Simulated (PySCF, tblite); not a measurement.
# AsF3H4O2, a solvent cluster: infrared bands, interaction energy, NMR shifts, spin-spin couplings and electronic excitations, part 3 of 4

tblite 0.8.0 and PySCF 2.14.0. Atoms count from 0, parts from 1. The steps go on from the part before.

## Step 6: Spin-spin couplings: B3LYP/pcSseg-1+pcJ-1

The job: settings as JSON, then the geometry in Å.

```
{"job": {"kind": "j", "xc": "B3LYP", "basis": "pcJ-1"}, "charge": 0, "multiplicity": 1, "parts": [{"atoms": "0-3", "charge": 0, "multiplicity": 1}, {"atoms": "4-6", "charge": 0, "multiplicity": 1}, {"atoms": "7-9", "charge": 0, "multiplicity": 1}]}
F      0.642318     0.371502    -0.862939
As    -0.341342     1.662823    -0.319194
F     -1.428637     0.539384     0.493586
F      0.548211     1.844463     1.168870
O      1.667036     2.921234    -1.077154
H      1.414865     3.758395    -0.670243
H      2.440570     2.589361    -0.612242
O     -0.206328     4.452879     0.561862
H     -0.989493     4.970111     0.360434
H     -0.264378     4.193905     1.486059
```

Level: B3LYP/pcJ-1 As:pcSseg-1 indirect spin-spin coupling, non-relativistic, gas phase.

Output:

```text
coarse grid: 43480 points
cycle   1  E = -2687.8444009821  dE = -3.924e-01  |g| = 1.577e+00  |ddm| = 2.471e+00
cycle   2  E = -2687.2651787474  dE =  5.792e-01  |g| = 2.481e+00  |ddm| = 2.089e+00
cycle   3  E = -2688.1645457870  dE = -8.994e-01  |g| = 2.006e-01  |ddm| = 1.403e+00
cycle   4  E = -2688.1685516403  dE = -4.006e-03  |g| = 1.279e-01  |ddm| = 1.690e-01
cycle   5  E = -2688.1709565086  dE = -2.405e-03  |g| = 2.223e-02  |ddm| = 6.832e-02
cycle   6  E = -2688.1710200086  dE = -6.350e-05  |g| = 7.336e-03  |ddm| = 1.252e-02
cycle   7  E = -2688.1710264762  dE = -6.468e-06  |g| = 2.251e-03  |ddm| = 4.684e-03
final grid: 91792 points
cycle   8  E = -2688.1709606696  dE =  1.272e-06  |g| = 3.898e-03  |ddm| = 3.187e-03
cycle   9  E = -2688.1709559293  dE =  4.740e-06  |g| = 6.951e-03  |ddm| = 5.154e-03
cycle  10  E = -2688.1709627636  dE = -6.834e-06  |g| = 3.389e-04  |ddm| = 3.348e-03
cycle  11  E = -2688.1709627747  dE = -1.118e-08  |g| = 5.385e-05  |ddm| = 1.723e-04
cycle  12  E = -2688.1709627752  dE = -4.288e-10  |g| = 8.002e-06  |ddm| = 2.937e-05
converged SCF energy = -2688.1709627752

Indirect spin-spin couplings (Hz)
  i      j    bonds     total        FC       PSO       DSO        SD
  0 F    2 F    2     -1.724   -34.619   -39.483    -0.221    72.598
  0 F    3 F    2     74.347   -29.911    21.431    -0.326    83.153
  0 F    4 O   99      2.327     0.650     2.961    -0.139    -1.145
  0 F    5 H   99      3.112     4.206     1.095    -1.898    -0.291
  0 F    6 H   99      0.609    -0.048    -0.391     1.029     0.019
  0 F    7 O   99     -3.156    -3.102    -0.799     0.295     0.450
  0 F    8 H   99     -1.143    -0.607     1.259    -2.374     0.579
  0 F    9 H   99     -2.455    -0.650     0.831    -2.263    -0.373
  2 F    3 F    2    -11.052   -36.006   -45.536     0.098    70.393
  2 F    4 O   99    -16.136   -13.461    -2.063     0.452    -1.064
  2 F    5 H   99     -3.311    -1.612     1.237    -2.931    -0.005
  2 F    6 H   99     -0.491     1.454     0.953    -2.640    -0.257
  2 F    7 O   99     -2.481    -2.476    -0.761     0.173     0.583
  2 F    8 H   99     -0.753    -0.204     0.925    -1.085    -0.388
  2 F    9 H   99     -0.305    -0.043     0.295    -0.486    -0.070
  3 F    4 O   99      8.729     6.067     4.466    -0.127    -1.678
  3 F    5 H   99     -0.315    -0.913    -0.406     1.173    -0.168
  3 F    6 H   99      1.073     0.578    -0.931     1.681    -0.255
  3 F    7 O   99      1.228    -1.263     2.743    -0.188    -0.063
  3 F    8 H   99      3.557     3.532     1.097    -1.222     0.149
  3 F    9 H   99      0.968     0.270    -1.769     2.720    -0.253
  4 O    5 H    1    -82.147   -71.545    -9.967    -0.406    -0.229
  4 O    6 H    1    -81.792   -69.639   -11.494    -0.375    -0.284
  4 O    7 O   99      0.566     0.672    -0.174     0.018     0.050
  4 O    8 H   99     -0.184    -0.195    -0.134     0.150    -0.004
  4 O    9 H   99     -0.226    -0.245    -0.076     0.096    -0.001
  5 H    6 H    2     -5.993    -7.685     7.459    -5.766         -
  5 H    7 O   99      3.824     3.574     0.889    -0.556    -0.083
  5 H    9 H   99      0.226    -0.131     0.189     0.168         -
  6 H    7 O   99      0.206     0.095     0.050     0.063    -0.002
  6 H    8 H   99     -0.216    -0.061     1.880    -2.035         -
  7 O    8 H    1    -80.802   -68.206   -12.094    -0.238    -0.265
  7 O    9 H    1    -83.560   -71.729   -11.289    -0.287    -0.255
  8 H    9 H    2     -6.069    -7.697     8.176    -6.548         -

== part 1 alone, relaxed ==
coarse grid: 23232 points
cycle   1  E = -2535.0959461251  dE = -4.282e-01  |g| = 1.285e+00  |ddm| = 2.022e+00
cycle   2  E = -2534.6019143859  dE =  4.940e-01  |g| = 2.204e+00  |ddm| = 1.802e+00
cycle   3  E = -2535.2834854892  dE = -6.816e-01  |g| = 1.845e-01  |ddm| = 1.223e+00
cycle   4  E = -2535.2880165009  dE = -4.531e-03  |g| = 6.565e-02  |ddm| = 1.196e-01
cycle   5  E = -2535.2883840014  dE = -3.675e-04  |g| = 6.153e-03  |ddm| = 2.992e-02
cycle   6  E = -2535.2883901236  dE = -6.122e-06  |g| = 6.048e-04  |ddm| = 6.162e-03
final grid: 47888 points
cycle   7  E = -2535.2883257303  dE = -8.737e-08  |g| = 6.497e-04  |ddm| = 1.097e-03
cycle   8  E = -2535.2883256024  dE =  1.279e-07  |g| = 1.155e-03  |ddm| = 9.189e-04
cycle   9  E = -2535.2883257931  dE = -1.907e-07  |g| = 6.381e-05  |ddm| = 5.647e-04
cycle  10  E = -2535.2883257935  dE = -4.588e-10  |g| = 2.970e-05  |ddm| = 5.197e-05
converged SCF energy = -2535.2883257935

Indirect spin-spin couplings (Hz)
  i      j    bonds     total        FC       PSO       DSO        SD
  0 F    2 F    2     47.288   -27.708   -15.599    -0.632    91.227
  0 F    3 F    2     47.652   -27.486   -15.482    -0.632    91.252
  2 F    3 F    2     47.902   -27.232   -15.539    -0.631    91.304

== part 2 alone, relaxed ==
coarse grid: 2328 points
cycle   1  E = -76.3260207959  dE =  1.430e-02  |g| = 7.139e-01  |ddm| = 9.770e-01
cycle   2  E = -76.2366146295  dE =  8.941e-02  |g| = 1.025e+00  |ddm| = 8.115e-01
cycle   3  E = -76.4126372095  dE = -1.760e-01  |g| = 2.618e-02  |ddm| = 4.925e-01
cycle   4  E = -76.4127432507  dE = -1.060e-04  |g| = 4.414e-03  |ddm| = 1.196e-02
cycle   5  E = -76.4127457556  dE = -2.505e-06  |g| = 3.880e-04  |ddm| = 1.686e-03
final grid: 21952 points
cycle   6  E = -76.4282738734  dE = -4.356e-05  |g| = 1.625e-03  |ddm| = 4.721e-03
cycle   7  E = -76.4282738135  dE =  5.984e-08  |g| = 1.313e-03  |ddm| = 1.051e-03
cycle   8  E = -76.4282740444  dE = -2.309e-07  |g| = 5.496e-04  |ddm| = 7.943e-04
cycle   9  E = -76.4282740892  dE = -4.475e-08  |g| = 5.946e-06  |ddm| = 2.297e-04
cycle  10  E = -76.4282740892  dE = -6.736e-12  |g| = 1.217e-06  |ddm| = 4.326e-06
converged SCF energy = -76.4282740892

Indirect spin-spin couplings (Hz)
  i      j    bonds     total        FC       PSO       DSO        SD
  0 O    1 H    1    -73.588   -59.984   -13.194    -0.072    -0.337
  0 O    2 H    1    -73.595   -59.991   -13.194    -0.072    -0.338
  1 H    2 H    2     -5.237    -7.510     9.207    -7.635     0.701

== part 3 alone, relaxed ==
coarse grid: 2328 points
cycle   1  E = -76.3260207959  dE =  1.430e-02  |g| = 7.139e-01  |ddm| = 9.770e-01
cycle   2  E = -76.2366146295  dE =  8.941e-02  |g| = 1.025e+00  |ddm| = 8.115e-01
cycle   3  E = -76.4126372095  dE = -1.760e-01  |g| = 2.618e-02  |ddm| = 4.925e-01
cycle   4  E = -76.4127432507  dE = -1.060e-04  |g| = 4.414e-03  |ddm| = 1.196e-02
cycle   5  E = -76.4127457556  dE = -2.505e-06  |g| = 3.880e-04  |ddm| = 1.686e-03
final grid: 21952 points
cycle   6  E = -76.4282738734  dE = -4.356e-05  |g| = 1.625e-03  |ddm| = 4.721e-03
cycle   7  E = -76.4282738135  dE =  5.984e-08  |g| = 1.313e-03  |ddm| = 1.051e-03
cycle   8  E = -76.4282740444  dE = -2.309e-07  |g| = 5.496e-04  |ddm| = 7.943e-04
cycle   9  E = -76.4282740892  dE = -4.475e-08  |g| = 5.946e-06  |ddm| = 2.297e-04
cycle  10  E = -76.4282740892  dE = -6.736e-12  |g| = 1.217e-06  |ddm| = 4.326e-06
converged SCF energy = -76.4282740892

Indirect spin-spin couplings (Hz)
  i      j    bonds     total        FC       PSO       DSO        SD
  0 O    1 H    1    -73.588   -59.984   -13.194    -0.072    -0.337
  0 O    2 H    1    -73.577   -59.973   -13.194    -0.072    -0.338
  1 H    2 H    2     -5.221    -7.494     9.207    -7.635     0.701
```

It took 95 s on 1 thread of Arm Neoverse N1, shared host; peak memory 0.9 GiB.

A choice of the couplings up to four bonds, sorted by the number of bonds; isotopes 19F, 1H, 17O:

```
 pair  bonds  J (Hz)  Fermi contact (Hz)
O7–H9      1   -83.6               -71.7
O4–H5      1   -82.1               -71.5
O4–H6      1   -81.8               -69.6
O7–H8      1   -80.8               -68.2
F0–F3      2    74.3               -29.9
F2–F3      2   -11.1               -36.0
H8–H9      2    -6.1                -7.7
H5–H6      2    -6.0                -7.7
F0–F2      2    -1.7               -34.6
```

The spin-dipole term was solved for some atoms only; pairs without it lack that part.

The response was solved for the nuclei of F, H, O alone, so couplings that need other nuclei can be missing.

Quadrupole couplings from the field gradients of the same density:

```
atom  isotope  eQq/h (MHz)     η
 As1     75As       -234.7  0.07
  O7      17O         11.1  0.80
  O4      17O        9.783  0.91
```

What binding changes (parts relaxed alone, same level, their own basis):

```
 pair  alone (Hz)  in the cluster  change (Hz)
F2–F3        47.9           -11.1        -59.0
F0–F2        47.3            -1.7        -49.0
F0–F3        47.7            74.3        +26.7
O7–H9       -73.6           -83.6        -10.0
O4–H5       -73.6           -82.1         -8.6
O4–H6       -73.6           -81.8         -8.2
```

## Step 7: Counterpoise and decomposition: revPBE-D3(BJ)/def2-SVPD

The job: settings as JSON, then the geometry in Å.

```
{"job": {"kind": "inter", "xc": "revPBE", "basis": "def2-SVPD", "disp": "d3bj"}, "charge": 0, "multiplicity": 1, "parts": [{"atoms": "0-3", "charge": 0, "multiplicity": 1}, {"atoms": "4-6", "charge": 0, "multiplicity": 1}, {"atoms": "7-9", "charge": 0, "multiplicity": 1}]}
F      0.642318     0.371502    -0.862939
As    -0.341342     1.662823    -0.319194
F     -1.428637     0.539384     0.493586
F      0.548211     1.844463     1.168870
O      1.667036     2.921234    -1.077154
H      1.414865     3.758395    -0.670243
H      2.440570     2.589361    -0.612242
O     -0.206328     4.452879     0.561862
H     -0.989493     4.970111     0.360434
H     -0.264378     4.193905     1.486059
```

Method: revPBE-D3(BJ)/def2-SVPD interaction energy, counterpoise and uncorrected, gas phase.

Output:

```text
part 1, own basis, geometry of the cluster
coarse grid: 23232 points
cycle   1  E = -2534.5595220895  dE = -3.416e-01  |g| = 9.549e-01  |ddm| = 2.424e+00
cycle   2  E = -2533.5366942118  dE =  1.023e+00  |g| = 2.587e+00  |ddm| = 2.616e+00
cycle   3  E = -2534.7150682253  dE = -1.178e+00  |g| = 1.495e-01  |ddm| = 1.845e+00
cycle   4  E = -2534.7147996980  dE =  2.685e-04  |g| = 1.498e-01  |ddm| = 2.333e-01
cycle   5  E = -2534.7182481407  dE = -3.448e-03  |g| = 5.145e-02  |ddm| = 1.272e-01
cycle   6  E = -2534.7187005437  dE = -4.524e-04  |g| = 6.824e-03  |ddm| = 3.746e-02
cycle   7  E = -2534.7187106665  dE = -1.012e-05  |g| = 2.880e-03  |ddm| = 9.130e-03
cycle   8  E = -2534.7187120391  dE = -1.373e-06  |g| = 9.194e-04  |ddm| = 2.410e-03
final grid: 47888 points
cycle   9  E = -2534.7186535137  dE =  5.338e-07  |g| = 2.216e-03  |ddm| = 3.406e-03
cycle  10  E = -2534.7186489387  dE =  4.575e-06  |g| = 5.522e-03  |ddm| = 5.312e-03
cycle  11  E = -2534.7186543533  dE = -5.415e-06  |g| = 3.100e-04  |ddm| = 3.930e-03
cycle  12  E = -2534.7186543687  dE = -1.535e-08  |g| = 7.056e-05  |ddm| = 2.341e-04
cycle  13  E = -2534.7186543695  dE = -7.904e-10  |g| = 9.462e-06  |ddm| = 6.628e-05
converged SCF energy = -2534.7186543695

part 2, own basis, geometry of the cluster
coarse grid: 2328 points
cycle   1  E = -76.2415757309  dE =  3.972e-02  |g| = 6.956e-01  |ddm| = 1.400e+00
cycle   2  E = -75.8320760536  dE =  4.095e-01  |g| = 1.563e+00  |ddm| = 1.204e+00
cycle   3  E = -76.3351255761  dE = -5.030e-01  |g| = 4.267e-02  |ddm| = 8.563e-01
cycle   4  E = -76.3355719865  dE = -4.464e-04  |g| = 1.010e-02  |ddm| = 3.473e-02
cycle   5  E = -76.3355902480  dE = -1.826e-05  |g| = 1.987e-03  |ddm| = 5.697e-03
cycle   6  E = -76.3355910636  dE = -8.156e-07  |g| = 4.049e-05  |ddm| = 1.463e-03
final grid: 21952 points
cycle   7  E = -76.3558461590  dE = -1.158e-05  |g| = 5.298e-03  |ddm| = 1.962e-02
cycle   8  E = -76.3558312801  dE =  1.488e-05  |g| = 1.034e-02  |ddm| = 8.573e-03
cycle   9  E = -76.3558512908  dE = -2.001e-05  |g| = 2.469e-04  |ddm| = 5.723e-03
cycle  10  E = -76.3558513046  dE = -1.389e-08  |g| = 2.357e-05  |ddm| = 1.917e-04
cycle  11  E = -76.3558513048  dE = -1.074e-10  |g| = 3.484e-06  |ddm| = 1.579e-05
converged SCF energy = -76.3558513048

part 3, own basis, geometry of the cluster
coarse grid: 2328 points
cycle   1  E = -76.2413171890  dE =  4.216e-02  |g| = 6.961e-01  |ddm| = 1.404e+00
cycle   2  E = -75.8344017947  dE =  4.069e-01  |g| = 1.560e+00  |ddm| = 1.204e+00
cycle   3  E = -76.3349107337  dE = -5.005e-01  |g| = 4.250e-02  |ddm| = 8.549e-01
cycle   4  E = -76.3353534199  dE = -4.427e-04  |g| = 1.005e-02  |ddm| = 3.461e-02
cycle   5  E = -76.3353715132  dE = -1.809e-05  |g| = 1.980e-03  |ddm| = 5.688e-03
cycle   6  E = -76.3353723216  dE = -8.085e-07  |g| = 3.924e-05  |ddm| = 1.469e-03
final grid: 21952 points
cycle   7  E = -76.3558383050  dE = -1.114e-05  |g| = 5.208e-03  |ddm| = 1.895e-02
cycle   8  E = -76.3558240332  dE =  1.427e-05  |g| = 1.014e-02  |ddm| = 8.428e-03
cycle   9  E = -76.3558432653  dE = -1.923e-05  |g| = 2.382e-04  |ddm| = 5.618e-03
cycle  10  E = -76.3558432786  dE = -1.329e-08  |g| = 2.161e-05  |ddm| = 1.902e-04
cycle  11  E = -76.3558432787  dE = -9.305e-11  |g| = 3.456e-06  |ddm| = 1.429e-05
converged SCF energy = -76.3558432787

part 1, own basis, relaxed alone
coarse grid: 23232 points
cycle   1  E = -2534.5690340820  dE = -3.071e-01  |g| = 9.371e-01  |ddm| = 2.507e+00
cycle   2  E = -2533.7255140700  dE =  8.435e-01  |g| = 2.400e+00  |ddm| = 2.492e+00
cycle   3  E = -2534.7171094055  dE = -9.916e-01  |g| = 1.035e-01  |ddm| = 1.728e+00
cycle   4  E = -2534.7182478729  dE = -1.138e-03  |g| = 5.909e-02  |ddm| = 1.616e-01
cycle   5  E = -2534.7187005893  dE = -4.527e-04  |g| = 8.517e-03  |ddm| = 3.776e-02
cycle   6  E = -2534.7187198003  dE = -1.921e-05  |g| = 1.738e-03  |ddm| = 1.341e-02
cycle   7  E = -2534.7187200771  dE = -2.767e-07  |g| = 1.228e-03  |ddm| = 1.770e-03
final grid: 47888 points
cycle   8  E = -2534.7186969676  dE =  1.454e-06  |g| = 3.215e-03  |ddm| = 4.161e-03
cycle   9  E = -2534.7186868804  dE =  1.009e-05  |g| = 8.187e-03  |ddm| = 8.150e-03
cycle  10  E = -2534.7186987956  dE = -1.192e-05  |g| = 2.506e-04  |ddm| = 5.886e-03
cycle  11  E = -2534.7186988055  dE = -9.969e-09  |g| = 4.627e-05  |ddm| = 1.805e-04
cycle  12  E = -2534.7186988059  dE = -3.220e-10  |g| = 5.306e-06  |ddm| = 4.646e-05
converged SCF energy = -2534.7186988059

part 2, own basis, relaxed alone
coarse grid: 2328 points
cycle   1  E = -76.2414925944  dE =  4.373e-02  |g| = 6.961e-01  |ddm| = 1.405e+00
cycle   2  E = -75.8363035259  dE =  4.052e-01  |g| = 1.558e+00  |ddm| = 1.202e+00
cycle   3  E = -76.3350087455  dE = -4.987e-01  |g| = 4.241e-02  |ddm| = 8.535e-01
cycle   4  E = -76.3354498263  dE = -4.411e-04  |g| = 9.992e-03  |ddm| = 3.455e-02
cycle   5  E = -76.3354677174  dE = -1.789e-05  |g| = 1.973e-03  |ddm| = 5.654e-03
cycle   6  E = -76.3354685201  dE = -8.027e-07  |g| = 3.904e-05  |ddm| = 1.461e-03
final grid: 21952 points
cycle   7  E = -76.3557847063  dE = -1.146e-05  |g| = 5.808e-03  |ddm| = 2.128e-02
cycle   8  E = -76.3557666802  dE =  1.803e-05  |g| = 1.138e-02  |ddm| = 9.444e-03
cycle   9  E = -76.3557909061  dE = -2.423e-05  |g| = 2.133e-04  |ddm| = 6.280e-03
cycle  10  E = -76.3557909166  dE = -1.050e-08  |g| = 1.194e-05  |ddm| = 1.724e-04
cycle  11  E = -76.3557909166  dE = -2.808e-11  |g| = 2.720e-06  |ddm| = 8.547e-06
converged SCF energy = -76.3557909166

part 3, own basis, relaxed alone: E = -76.3557909166 (as before)

cluster
final grid: 91792 points
cycle   1  E = -2687.4344100334  dE = -2.586e-02  |g| = 1.558e-01  |ddm| = 1.247e+00
cycle   2  E = -2687.4177340608  dE =  1.668e-02  |g| = 3.385e-01  |ddm| = 4.315e-01
cycle   3  E = -2687.4399532253  dE = -2.222e-02  |g| = 3.607e-02  |ddm| = 2.601e-01
cycle   4  E = -2687.4401490922  dE = -1.959e-04  |g| = 2.026e-02  |ddm| = 4.196e-02
cycle   5  E = -2687.4402231682  dE = -7.408e-05  |g| = 2.632e-03  |ddm| = 1.844e-02
cycle   6  E = -2687.4402242202  dE = -1.052e-06  |g| = 1.792e-03  |ddm| = 4.332e-03
cycle   7  E = -2687.4402247529  dE = -5.327e-07  |g| = 2.478e-04  |ddm| = 1.423e-03
cycle   8  E = -2687.4402247623  dE = -9.411e-09  |g| = 7.294e-05  |ddm| = 2.707e-04
cycle   9  E = -2687.4402247632  dE = -8.322e-10  |g| = 3.299e-05  |ddm| = 7.987e-05
cycle  10  E = -2687.4402247634  dE = -1.933e-10  |g| = 9.603e-06  |ddm| = 2.717e-05
converged SCF energy = -2687.4402247634

part 1 in the basis of the cluster
final grid: 91792 points
cycle   1  E = -2534.7202352002  dE = -1.578e-03  |g| = 1.688e-03  |ddm| = 6.596e-01
cycle   2  E = -2534.7202351389  dE =  6.122e-08  |g| = 1.960e-03  |ddm| = 6.557e-03
cycle   3  E = -2534.7202357217  dE = -5.828e-07  |g| = 9.119e-04  |ddm| = 2.709e-03
cycle   4  E = -2534.7202358583  dE = -1.366e-07  |g| = 1.707e-04  |ddm| = 7.838e-04
cycle   5  E = -2534.7202358607  dE = -2.409e-09  |g| = 1.126e-04  |ddm| = 1.955e-04
cycle   6  E = -2534.7202358626  dE = -1.825e-09  |g| = 4.120e-05  |ddm| = 1.087e-04
cycle   7  E = -2534.7202358629  dE = -2.851e-10  |g| = 2.590e-06  |ddm| = 3.148e-05
converged SCF energy = -2534.7202358629

part 2 in the basis of the cluster
final grid: 91792 points
cycle   1  E = -76.3568115853  dE = -9.633e-04  |g| = 8.617e-04  |ddm| = 5.710e-01
cycle   2  E = -76.3568117088  dE = -1.235e-07  |g| = 6.304e-04  |ddm| = 4.577e-03
cycle   3  E = -76.3568117433  dE = -3.442e-08  |g| = 4.720e-04  |ddm| = 6.559e-04
cycle   4  E = -76.3568117839  dE = -4.064e-08  |g| = 5.392e-05  |ddm| = 3.559e-04
cycle   5  E = -76.3568117845  dE = -5.633e-10  |g| = 3.308e-06  |ddm| = 5.346e-05
converged SCF energy = -76.3568117845

part 3 in the basis of the cluster
final grid: 91792 points
cycle   1  E = -76.3567646425  dE = -9.255e-04  |g| = 1.131e-03  |ddm| = 5.393e-01
cycle   2  E = -76.3567648902  dE = -2.476e-07  |g| = 5.341e-04  |ddm| = 3.582e-03
cycle   3  E = -76.3567649414  dE = -5.126e-08  |g| = 1.977e-04  |ddm| = 5.362e-04
cycle   4  E = -76.3567649460  dE = -4.539e-09  |g| = 1.240e-04  |ddm| = 1.776e-04
cycle   5  E = -76.3567649488  dE = -2.845e-09  |g| = 5.947e-06  |ddm| = 7.167e-05
cycle   6  E = -76.3567649488  dE = -7.745e-12  |g| = 6.201e-07  |ddm| = 5.376e-06
converged SCF energy = -76.3567649488

Interaction energy (kcal/mol)
  counterpoise       -9.558
  uncorrected       -11.735
  dispersion part    -5.535
  deformation        -0.044
  binding            -9.603

Decomposition of the uncorrected value (kcal/mol)
  electrostatic     -37.450
  Pauli              51.126
  orbital           -19.876
  dispersion         -5.535

Charge of each part in the cluster: -0.095 0.066 0.029
```

Wall time 58 s (1 thread of Arm Neoverse N1, shared host).

Counterpoise interaction energy: -9.56 kcal/mol.

(Continued in part 4 of 4.)
